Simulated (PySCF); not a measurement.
# C₆H₈O₂: runs on many settings

Aim: see how C₆H₈O₂ (`C=C(C)C(=C)C(=O)O`) answers to the choice of functional, basis, grid and SCF options.

The runs use PySCF 2.14.0, with density-fitted response routines of our own; the level of theory stands in each step. All values are computed, except where a source is named. Atoms are numbered from 0 throughout.

### Step 1. Starting geometry

16 atoms, charge 0, multiplicity 1; geometry from: GFN2-xTB.

Bonds of the start (Å): C0–C1 1.33, C1–C2 1.50, C1–C3 1.48, C3–C4 1.33, C3–C5 1.49, C5–O6 1.20, C5–O7 1.34, C0–H8 1.08, C0–H9 1.08, C2–H10 1.09, C2–H11 1.09, C2–H12 1.09, C4–H13 1.08, C4–H14 1.08, O7–H15 0.97.

### Step 2. NMR shieldings: PBE/pcSseg-1

The job: settings as JSON, then the geometry in Å.

```
{"job": {"kind": "nmr", "xc": "PBE", "basis": "pcSseg-1", "pop": false, "scf": {"level_shift": 0.3}}, "charge": 0, "multiplicity": 1}
C     -0.590832     1.650061    -0.933475
C     -0.527943     0.599524    -0.127795
C     -1.734197    -0.010009     0.520251
C      0.772551    -0.018928     0.204377
C      1.781231     0.661179     0.747173
C      0.985384    -1.458087    -0.099889
O      1.892608    -2.125471     0.328265
O      0.072601    -1.958728    -0.946553
H      0.289535     2.064571    -1.393898
H     -1.528796     2.117827    -1.179098
H     -1.901915    -1.014238     0.136136
H     -2.617591     0.591635     0.324624
H     -1.583801    -0.082841     1.596977
H      2.715649     0.172616     0.967411
H      1.692413     1.707433     0.982691
H      0.275504    -2.887600    -1.138609
```

Method: GIAO PBE/pcSseg-1 NMR shielding, non-relativistic, gas phase.

Launch:

```console
OMP_NUM_THREADS=1 python probes_run.py task.json out
```

This one command runs all jobs of the session in turn.

What it wrote:

```text
final grid: 132640 points
cycle   1  E = -383.1519173143  dE =  1.100e+00  |g| = 1.074e+00  |ddm| = 3.673e+00
cycle   2  E = -383.0239069798  dE =  1.280e-01  |g| = 1.473e+00  |ddm| = 1.801e+00
cycle   3  E = -383.3459972474  dE = -3.221e-01  |g| = 4.280e-01  |ddm| = 6.397e-01
cycle   4  E = -383.3771258821  dE = -3.113e-02  |g| = 1.356e-01  |ddm| = 2.794e-01
cycle   5  E = -383.3810536934  dE = -3.928e-03  |g| = 2.213e-02  |ddm| = 1.282e-01
cycle   6  E = -383.3812124229  dE = -1.587e-04  |g| = 1.184e-02  |ddm| = 3.436e-02
cycle   7  E = -383.3812443509  dE = -3.193e-05  |g| = 5.328e-03  |ddm| = 1.202e-02
cycle   8  E = -383.3812501956  dE = -5.845e-06  |g| = 1.690e-03  |ddm| = 6.347e-03
cycle   9  E = -383.3812509804  dE = -7.848e-07  |g| = 4.015e-04  |ddm| = 2.695e-03
cycle  10  E = -383.3812510727  dE = -9.237e-08  |g| = 1.972e-04  |ddm| = 1.097e-03
cycle  11  E = -383.3812510965  dE = -2.373e-08  |g| = 8.607e-05  |ddm| = 5.058e-04
cycle  12  E = -383.3812511025  dE = -6.037e-09  |g| = 4.361e-05  |ddm| = 2.191e-04
cycle  13  E = -383.3812511043  dE = -1.784e-09  |g| = 2.457e-05  |ddm| = 1.068e-04
cycle  14  E = -383.3812511048  dE = -5.427e-10  |g| = 1.380e-05  |ddm| = 5.709e-05
level shift removed, Fock matrix diagonalised once more
converged SCF energy = -383.3812511048

GIAO shielding tensors (ppm)
atom      isotropic    diamagn.    paramagn.     s11        s22        s33       span
  0 C       63.426     251.757    -188.331    -27.736     78.719    139.295    167.030
  1 C       27.873     259.024    -231.151    -84.697     21.877    146.439    231.135
  2 C      156.745     246.928     -90.183    142.935    143.796    183.504     40.569
  3 C       30.817     259.960    -229.143    -77.995     40.528    129.919    207.914
  4 C       49.021     251.073    -202.052    -51.891     44.448    154.505    206.396
  5 C       15.648     247.157    -231.510    -80.588     57.506     70.024    150.611
  6 O      -86.569     402.102    -488.671   -291.572   -226.114    257.979    549.551
  7 O      112.527     391.563    -279.036    -29.516    134.943    232.154    261.670
  8 H       26.393      32.164      -5.771     23.202     25.690     30.287      7.085
  9 H       26.466      30.789      -4.323     24.007     25.496     29.893      5.886
 10 H       28.767      29.483      -0.715     24.036     29.258     33.008      8.972
 11 H       29.733      29.655       0.078     26.300     28.361     34.538      8.238
 12 H       29.871      29.521       0.350     26.570     28.553     34.492      7.921
 13 H       25.114      30.695      -5.580     22.692     24.183     28.468      5.776
 14 H       25.721      31.681      -5.960     22.357     25.432     29.375      7.018
 15 H       25.623      30.246      -4.624     20.556     23.751     32.562     12.007
```

Run time: 36 s. Hardware: 1 thread of Arm Neoverse V1, shared host; peak memory 0.63 GiB.

Shifts follow as δ = σ(reference) − σ, with reference shieldings (ppm) from runs at the same level and on the same kind of geometry: 1H TMS 31.64, 13C TMS 182.6, 17O H2O 336.3. The references are single molecules in the gas phase, so shifts against H2O, NH3, PH3, H3PO4 or CFCl3 are not on the usual liquid scales and can be off by tens of ppm. Atoms listed in one row are averaged.

```csv
atoms,environment,σ (ppm),δ (ppm)
C5,carboxylic acid carbon,15.6,167.0
C1,fully substituted alkene carbon,27.9,154.8
C3,α carbon of a C=C–C=O unit,30.8,151.8
C4,β carbon of a C=C–C=O unit,49.0,133.6
C0,terminal =CH2 carbon,63.4,119.2
C2,allylic methyl carbon,156.7,25.9
H13,hydrogen on a β carbon of a C=C–C=O unit,25.11,6.53
H15,hydrogen on an acid hydroxyl oxygen,25.62,6.02
H14,hydrogen on a β carbon of a C=C–C=O unit,25.72,5.92
H8,hydrogen on a terminal =CH2 carbon,26.39,5.25
H9,hydrogen on a terminal =CH2 carbon,26.47,5.17
"H10, H11, H12",hydrogen on an allylic methyl carbon,29.46,2.18
O6,carbonyl oxygen,-86.6,422.9
O7,acid hydroxyl oxygen,112.5,223.8
```

### Step 3. TDDFT and polarisability: HCTH407/cc-pVDZ

Settings changed since step 2:

```diff
@@ -1,2 +1,2 @@
-{"job": {"kind": "nmr", "xc": "PBE", "basis": "pcSseg-1", "pop": false, "scf": {"level_shift": 0.3}}, "charge": 0, "multiplicity": 1}
+{"job": {"kind": "uv", "xc": "HCTH407", "basis": "cc-pVDZ", "nstates": 1, "ntriplets": 5, "tda": false}, "charge": 0, "multiplicity": 1}
 C     -0.590832     1.650061    -0.933475
```

With the program's defaults for keys left out, this is: TDDFT HCTH407/cc-pVDZ, vertical, gas phase, core orbitals frozen in the response.

What it wrote:

```text
coarse grid: 13648 points
cycle   1  E = -383.5924787089  dE =  1.131e+00  |g| = 1.101e+00  |ddm| = 8.177e+00
cycle   2  E = -382.6805699485  dE =  9.119e-01  |g| = 2.306e+00  |ddm| = 4.799e+00
cycle   3  E = -383.7376075316  dE = -1.057e+00  |g| = 6.981e-01  |ddm| = 3.507e+00
cycle   4  E = -383.8409579028  dE = -1.034e-01  |g| = 1.370e-01  |ddm| = 9.868e-01
cycle   5  E = -383.8428561272  dE = -1.898e-03  |g| = 8.820e-02  |ddm| = 3.052e-01
cycle   6  E = -383.8446648816  dE = -1.809e-03  |g| = 2.409e-02  |ddm| = 1.574e-01
cycle   7  E = -383.8447878728  dE = -1.230e-04  |g| = 1.156e-02  |ddm| = 4.687e-02
cycle   8  E = -383.8448240289  dE = -3.616e-05  |g| = 2.127e-03  |ddm| = 1.691e-02
cycle   9  E = -383.8448250626  dE = -1.034e-06  |g| = 6.727e-04  |ddm| = 4.282e-03
final grid: 132640 points
cycle  10  E = -383.8528888730  dE = -8.105e-05  |g| = 9.750e-03  |ddm| = 1.044e-01
cycle  11  E = -383.8528552523  dE =  3.362e-05  |g| = 1.524e-02  |ddm| = 4.497e-02
cycle  12  E = -383.8529120546  dE = -5.680e-05  |g| = 3.706e-03  |ddm| = 2.715e-02
cycle  13  E = -383.8529147419  dE = -2.687e-06  |g| = 8.125e-04  |ddm| = 4.942e-03
cycle  14  E = -383.8529148637  dE = -1.218e-07  |g| = 2.630e-04  |ddm| = 1.279e-03
cycle  15  E = -383.8529148776  dE = -1.395e-08  |g| = 6.416e-05  |ddm| = 4.073e-04
cycle  16  E = -383.8529148786  dE = -9.566e-10  |g| = 1.909e-05  |ddm| = 1.268e-04
converged SCF energy = -383.8529148786

Static polarisability (au): isotropic 70.048, principal 49.007 78.207 82.928

Singlet excitations
state   eV       nm        f      main configurations
  1   4.0503    306.1   0.00751   H->L 0.93

Triplet excitations (Tamm-Dancoff, eV): 3.5197 3.8187 4.4113 4.7113 5.1256
```

Wall time 28 s (1 thread of Arm Neoverse V1, shared host).

The orbitals next to the gap, with their largest atomic shares:

```csv
orbital,eV,atoms
HOMO−3,-7.73,"O7 52 %, O6 28 %, C5 6 %"
HOMO−2,-7.20,"C3 23 %, C4 21 %, O6 20 %"
HOMO−1,-6.35,"O6 44 %, C4 14 %, C3 11 %"
HOMO,-6.08,"C0 32 %, O6 26 %, C1 19 %"
LUMO,-2.19,"C4 37 %, C5 19 %, C3 18 %"
LUMO+1,-0.73,"C0 37 %, C1 33 %, C5 8 %"
LUMO+2,0.60,"H15 70 %, O7 11 %, C5 4 %"
```

With each of the 1 states as a Gaussian band of 0.4 eV half-width at 1/e, the curve within the window shown has maxima at 306 nm (ε 300) L/(mol cm). Beyond the last state computed it falls off for lack of states. The curve at chosen wavelengths:

nm, ε (L/mol/cm) and a bar:
```
      285        173 ################
      288        203 ###################
      291        231 ######################
      294        256 #########################
      297        276 ###########################
      300        291 #############################
      303        301 ##############################
      306        304 ##############################
      309        301 ##############################
      312        293 #############################
      315        280 ###########################
      318        263 ##########################
      321        244 #######################
      323        230 ######################
      326        208 ###################
      329        185 #################
      332        163 ##############
      335        142 ############
      338        122 ##########
      341        104 ########
      344         88 ######
      347         73 ####
      350         61 ###
      353         50 ##
      356         41 #
      359         33
```

Ground-state properties from the same run:

```csv
property,computed
dipole moment (D),1.40
polarisability (Å³),10.38
HOMO–LUMO gap (eV),3.90
−ε(HOMO) (eV),6.08
```

### Step 4. Shielding tensors: BP86/pcseg-1

Settings changed since step 3:

```diff
@@ -1,2 +1,2 @@
-{"job": {"kind": "uv", "xc": "HCTH407", "basis": "cc-pVDZ", "nstates": 1, "ntriplets": 5, "tda": false}, "charge": 0, "multiplicity": 1}
+{"job": {"kind": "nmr", "xc": "BP86", "basis": "pcseg-1", "pop": true, "scf": {"level_shift": 0.2}}, "charge": 0, "multiplicity": 1}
 C     -0.590832     1.650061    -0.933475
```

With the program's defaults for keys left out, this is: GIAO BP86/pcseg-1 NMR shielding, non-relativistic, gas phase.

What it wrote:

```text
final grid: 132640 points
cycle   1  E = -383.6085113303  dE =  1.098e+00  |g| = 9.857e-01  |ddm| = 4.174e+00
cycle   2  E = -383.3510932661  dE =  2.574e-01  |g| = 1.598e+00  |ddm| = 2.249e+00
cycle   3  E = -383.7800191478  dE = -4.289e-01  |g| = 3.735e-01  |ddm| = 1.027e+00
cycle   4  E = -383.8066564364  dE = -2.664e-02  |g| = 1.045e-01  |ddm| = 3.102e-01
cycle   5  E = -383.8090819327  dE = -2.425e-03  |g| = 2.067e-02  |ddm| = 1.139e-01
cycle   6  E = -383.8091932507  dE = -1.113e-04  |g| = 1.096e-02  |ddm| = 3.191e-02
cycle   7  E = -383.8092128950  dE = -1.964e-05  |g| = 5.543e-03  |ddm| = 1.212e-02
cycle   8  E = -383.8092184487  dE = -5.554e-06  |g| = 1.655e-03  |ddm| = 5.527e-03
cycle   9  E = -383.8092189591  dE = -5.104e-07  |g| = 4.465e-04  |ddm| = 1.865e-03
cycle  10  E = -383.8092189290  dE =  3.007e-08  |g| = 8.441e-05  |ddm| = 5.849e-04
cycle  11  E = -383.8092189316  dE = -2.575e-09  |g| = 3.198e-05  |ddm| = 1.928e-04
cycle  12  E = -383.8092189319  dE = -3.772e-10  |g| = 1.555e-05  |ddm| = 6.014e-05
level shift removed, Fock matrix diagonalised once more
converged SCF energy = -383.8092189319

GIAO shielding tensors (ppm)
atom      isotropic    diamagn.    paramagn.     s11        s22        s33       span
  0 C       75.889     253.888    -177.998     -8.523     87.551    148.639    157.163
  1 C       40.464     259.003    -218.539    -64.298     32.035    153.656    217.954
  2 C      166.257     247.468     -81.211    151.473    154.979    192.320     40.846
  3 C       40.892     260.193    -219.301    -60.410     48.071    135.015    195.425
  4 C       62.145     253.295    -191.150    -32.237     54.557    164.117    196.354
  5 C       29.124     248.422    -219.298    -60.926     66.602     81.696    142.622
  6 O      -51.092     401.229    -452.321   -249.653   -180.934    277.311    526.965
  7 O      130.189     391.942    -261.753     -7.800    157.062    241.305    249.105
  8 H       26.542      32.570      -6.028     23.411     25.784     30.431      7.021
  9 H       26.652      30.892      -4.240     24.230     25.683     30.043      5.813
 10 H       28.912      29.526      -0.615     24.182     29.483     33.070      8.889
 11 H       29.882      29.560       0.322     26.489     28.562     34.596      8.107
 12 H       29.990      29.546       0.444     26.674     28.729     34.566      7.892
 13 H       25.281      30.887      -5.606     22.852     24.327     28.664      5.811
 14 H       25.861      32.010      -6.149     22.534     25.531     29.518      6.984
 15 H       25.996      30.302      -4.306     20.941     24.123     32.924     11.983
```

It took 29 s on 1 thread of Arm Neoverse V1, shared host; peak memory 0.64 GiB.

This run: δ C5 163.7, C1 152.3, C3 151.9, C4 130.7, H13 6.55, H14 5.97 ppm.

### Step 5. Spin-spin couplings: PBE0/6-311G**

Settings changed since step 4:

```diff
@@ -1,2 +1,2 @@
-{"job": {"kind": "nmr", "xc": "BP86", "basis": "pcseg-1", "pop": true, "scf": {"level_shift": 0.2}}, "charge": 0, "multiplicity": 1}
+{"job": {"kind": "j", "xc": "PBE0", "basis": "6-311G**"}, "charge": 0, "multiplicity": 1}
 C     -0.590832     1.650061    -0.933475
```

With the program's defaults for keys left out, this is: PBE0/6-311G** indirect spin-spin coupling, non-relativistic, gas phase.

What it wrote:

```text
coarse grid: 13648 points
cycle   1  E = -383.3532850725  dE =  1.304e+00  |g| = 9.690e-01  |ddm| = 3.273e+00
cycle   2  E = -383.0106742096  dE =  3.426e-01  |g| = 1.679e+00  |ddm| = 2.101e+00
cycle   3  E = -383.5111750214  dE = -5.005e-01  |g| = 3.301e-01  |ddm| = 1.522e+00
cycle   4  E = -383.5315825432  dE = -2.041e-02  |g| = 8.567e-02  |ddm| = 2.882e-01
cycle   5  E = -383.5326881655  dE = -1.106e-03  |g| = 2.945e-02  |ddm| = 6.531e-02
cycle   6  E = -383.5328786204  dE = -1.905e-04  |g| = 5.357e-03  |ddm| = 2.358e-02
cycle   7  E = -383.5328831941  dE = -4.574e-06  |g| = 3.034e-03  |ddm| = 5.640e-03
final grid: 132640 points
cycle   8  E = -383.5344963306  dE = -3.841e-05  |g| = 1.266e-02  |ddm| = 3.812e-02
cycle   9  E = -383.5344439421  dE =  5.239e-05  |g| = 2.067e-02  |ddm| = 2.450e-02
cycle  10  E = -383.5345260936  dE = -8.215e-05  |g| = 2.948e-03  |ddm| = 1.652e-02
cycle  11  E = -383.5345276998  dE = -1.606e-06  |g| = 5.653e-04  |ddm| = 2.150e-03
cycle  12  E = -383.5345277466  dE = -4.685e-08  |g| = 2.654e-04  |ddm| = 5.392e-04
cycle  13  E = -383.5345277626  dE = -1.596e-08  |g| = 7.704e-05  |ddm| = 2.595e-04
cycle  14  E = -383.5345277638  dE = -1.251e-09  |g| = 1.581e-05  |ddm| = 5.651e-05
cycle  15  E = -383.5345277639  dE = -5.048e-11  |g| = 4.065e-06  |ddm| = 1.672e-05
converged SCF energy = -383.5345277639

Indirect spin-spin couplings (Hz)
  i      j    bonds     total        FC       PSO       DSO        SD
  0 C    1 C    1     79.953    88.764    -9.026     0.216         -
  0 C    2 C    2      2.145     2.465    -0.280    -0.040         -
  0 C    3 C    2      1.084     1.197    -0.123     0.009         -
  0 C    4 C    3      3.293     3.309    -0.004    -0.013         -
  0 C    5 C    3      3.127     3.114     0.038    -0.024         -
  0 C    8 H    1    144.200   143.083     0.398     0.719         -
  0 C    9 H    1    142.649   141.511     0.443     0.696         -
  0 C   10 H    3      5.302     5.471     0.166    -0.335         -
  0 C   11 H    3      5.423     5.739    -0.355     0.039         -
  0 C   12 H    3      5.457     5.616     0.243    -0.402         -
  0 C   13 H    4     -1.466    -1.396     0.255    -0.325         -
  0 C   14 H    4     -1.462    -1.441    -0.153     0.132         -
  1 C    2 C    1     41.479    42.456    -1.220     0.243         -
  1 C    3 C    1     52.064    53.724    -1.986     0.326         -
  1 C    4 C    2     -0.270    -0.047    -0.223    -0.001         -
  1 C    5 C    2      1.236     1.222    -0.071     0.084         -
  1 C    6 O    3     -0.414    -0.356    -0.101     0.043         -
  1 C    7 O    3      0.396     0.352     0.088    -0.044         -
  1 C    8 H    2     -2.869    -1.035    -1.480    -0.355         -
  1 C    9 H    2     -2.044    -0.231    -1.444    -0.369         -
  1 C   10 H    2     -8.574    -8.628     0.019     0.035         -
  1 C   11 H    2     -4.450    -4.131    -0.268    -0.051         -
  1 C   12 H    2     -7.510    -7.480    -0.032     0.002         -
  1 C   13 H    3      8.973     9.110     0.265    -0.403         -
  1 C   14 H    3      5.390     5.464    -0.200     0.127         -
  2 C    3 C    2      2.226     2.359    -0.174     0.041         -
  2 C    4 C    3      2.093     2.001     0.143    -0.052         -
  2 C    5 C    3      0.624     0.611    -0.031     0.044         -
  2 C    7 O    4     -1.662    -1.659     0.021    -0.025         -
  2 C    8 H    3      9.612     9.776     0.323    -0.487         -
  2 C    9 H    3      6.366     6.495    -0.124    -0.005         -
  2 C   10 H    1    118.334   116.532     1.008     0.794         -
  2 C   11 H    1    117.144   115.312     1.101     0.732         -
  2 C   12 H    1    116.666   114.761     1.153     0.752         -
  2 C   13 H    4     -0.622    -0.589     0.262    -0.296         -
  2 C   14 H    4     -1.098    -1.078     0.130    -0.150         -
  3 C    4 C    1     78.650    87.578    -9.162     0.234         -
  3 C    5 C    1     72.572    74.128    -1.948     0.392         -
  3 C    6 O    2     -1.879    -2.025     0.127     0.018         -
  3 C    7 O    2    -18.873   -19.064     0.215    -0.023         -
  3 C    8 H    3      6.002     6.021    -0.200     0.181         -
  3 C    9 H    3     10.110    10.218     0.291    -0.399         -
  3 C   10 H    3      2.008     2.049    -0.136     0.095         -
  3 C   11 H    3      6.631     6.686     0.284    -0.338         -
  3 C   12 H    3      2.780     2.693    -0.128     0.215         -
  3 C   13 H    2     -4.553    -2.704    -1.564    -0.285         -
  3 C   14 H    2     -1.342     0.465    -1.501    -0.306         -
  3 C   15 H    3      7.334     7.503     0.495    -0.664         -
  4 C    5 C    2      1.896     1.685     0.173     0.038         -
  4 C    6 O    3     -0.973    -1.067     0.092     0.003         -
  4 C    7 O    3     -2.344    -1.727    -0.666     0.048         -
  4 C    8 H    4     -1.398    -1.364    -0.183     0.148         -
  4 C    9 H    4     -1.423    -1.341     0.245    -0.327         -
  4 C   10 H    4     -1.398    -1.372     0.271    -0.297         -
  4 C   11 H    4      0.542     0.588     0.261    -0.307         -
  4 C   12 H    4     -1.004    -0.988     0.014    -0.031         -
  4 C   13 H    1    147.928   147.284    -0.078     0.721         -
  4 C   14 H    1    148.254   147.601    -0.046     0.699         -
  4 C   15 H    4      1.221     1.264     0.462    -0.505         -
  5 C    6 O    1     30.602    17.804    12.922    -0.124         -
  5 C    7 O    1     29.312    23.220     6.256    -0.164         -
  5 C    8 H    4     -1.218    -1.246     0.052    -0.024         -
  5 C    9 H    4     -0.480    -0.445     0.198    -0.232         -
  5 C   10 H    4     -1.155    -1.208    -0.241     0.294         -
  5 C   11 H    4     -0.193    -0.171     0.205    -0.227         -
  5 C   12 H    4     -0.687    -0.759    -0.064     0.136         -
  5 C   13 H    3      7.078     7.214    -0.340     0.203         -
  5 C   14 H    3     12.399    12.471     0.277    -0.349         -
  5 C   15 H    2     -5.175    -3.688    -1.047    -0.439         -
  6 O   13 H    4      0.164     0.177     0.155    -0.169         -
  6 O   15 H    3      1.898    -0.590     2.474     0.015         -
  7 O   10 H    5     -0.555    -0.586     0.332    -0.301         -
  7 O   14 H    4     -1.938    -1.861    -0.274     0.197         -
  7 O   15 H    1    -68.996   -59.369    -9.191    -0.436         -
  8 H    9 H    2     -1.839    -1.619     3.074    -3.294         -
  8 H   10 H    4     -3.168    -2.863     1.335    -1.640         -
  8 H   12 H    4     -2.198    -1.886     1.405    -1.716         -
  8 H   14 H    5      0.517     0.336    -0.950     1.131         -
  8 H   15 H    6     -0.247    -0.005     1.094    -1.335         -
  9 H   10 H    4     -3.249    -3.058     0.746    -0.937         -
  9 H   11 H    4     -0.196    -0.411    -1.362     1.577         -
  9 H   12 H    4     -2.511    -2.265     1.026    -1.272         -
  9 H   13 H    5     -0.370    -0.100     1.207    -1.478         -
  9 H   15 H    6     -0.255    -0.010     1.136    -1.381         -
 10 H   11 H    2    -13.499   -13.355     2.208    -2.351         -
 10 H   12 H    2    -16.938   -16.849     2.105    -2.194         -
 11 H   12 H    2    -12.011   -11.838     2.317    -2.491         -
 11 H   14 H    5     -0.317    -0.185     0.616    -0.748         -
 11 H   15 H    6     -0.266    -0.018     1.278    -1.526         -
 12 H   14 H    5      0.324     0.360     0.023    -0.059         -
 12 H   15 H    6     -0.217     0.019     1.130    -1.366         -
 13 H   14 H    2     -1.680    -1.391     3.013    -3.302         -
 14 H   15 H    5      0.678     0.990     1.529    -1.842         -
```

It took 33 s on 1 thread of Arm Neoverse V1, shared host; peak memory 0.89 GiB.

The basis is not made for couplings: without tight functions at the nuclei these values are rough.

A choice of the couplings up to four bonds, sorted by the number of bonds, with means over like pairs; isotopes 13C, 1H, 17O:

```csv
pair,bonds,J (Hz),Fermi contact (Hz),dihedral (°)
C4–H14,1,148.3,147.6,–
C4–H13,1,147.9,147.3,–
C0–H8,1,144.2,143.1,–
C0–H9,1,142.6,141.5,–
C2–H10,1,117.4,115.5,–
C0–C1,1,80.0,88.8,–
C3–C4,1,78.7,87.6,–
C3–C5,1,72.6,74.1,–
O7–H15,1,-69.0,-59.4,–
C3–O7,2,-18.9,-19.1,–
H10–H11,2,-14.1,-14.0,–
C1–H10,2,-6.8,-6.7,–
C5–H15,2,-5.2,-3.7,–
C3–H13,2,-4.6,-2.7,–
C1–H8,2,-2.9,-1.0,–
C2–C3,2,2.2,2.4,–
C0–C2,2,2.1,2.5,–
C1–H9,2,-2.0,-0.2,–
C5–H14,3,12.4,12.5,179
C3–H9,3,10.1,10.2,-179
C2–H8,3,9.6,9.8,-179
C1–H13,3,9.0,9.1,-180
C3–H15,3,7.3,7.5,178
C5–H13,3,7.1,7.2,-1
C2–H9,3,6.4,6.5,-1
C3–H8,3,6.0,6.0,2
C0–H10,3,5.4,5.6,–
H9–H10,4,-2.0,-1.9,–
O7–H14,4,-1.9,-1.9,–
H8–H10,4,-1.8,-1.6,–
C2–O7,4,-1.7,-1.7,–
C0–H13,4,-1.5,-1.4,–
C0–H14,4,-1.5,-1.4,–
C4–H9,4,-1.4,-1.3,–
C4–H8,4,-1.4,-1.4,–
C4–H15,4,1.2,1.3,–
```

Means hide unlike values in this fixed geometry: C1–H10 from -8.6 to -4.5 Hz. They hold only if the pairs exchange fast.

The spin-dipole term was not solved, so all couplings lack that part.

The response was solved for the nuclei of C, H alone, so couplings that need other nuclei can be missing.

Quadrupole couplings from the field gradients of the same density:

```csv
atom,isotope,eQq/h (MHz),η
O7,17O,-9.743,0.46
O6,17O,9.211,0.12
```

Shifts (PBE/pcSseg-1, unscaled) and these couplings together give the proton spectrum at 600 MHz below.

1H NMR δ 6.53 (d, J = 1.7 Hz, 1H), 6.02 (br s, 1H), 5.92 (d, J = 1.7 Hz, 1H), 5.25 (quint, J = 1.8 Hz, 1H), 5.17 (quint, J = 1.9 Hz, 1H), 2.18 (t, J = 1.9 Hz, 3H).

(Part 1 of 2 ends here.)
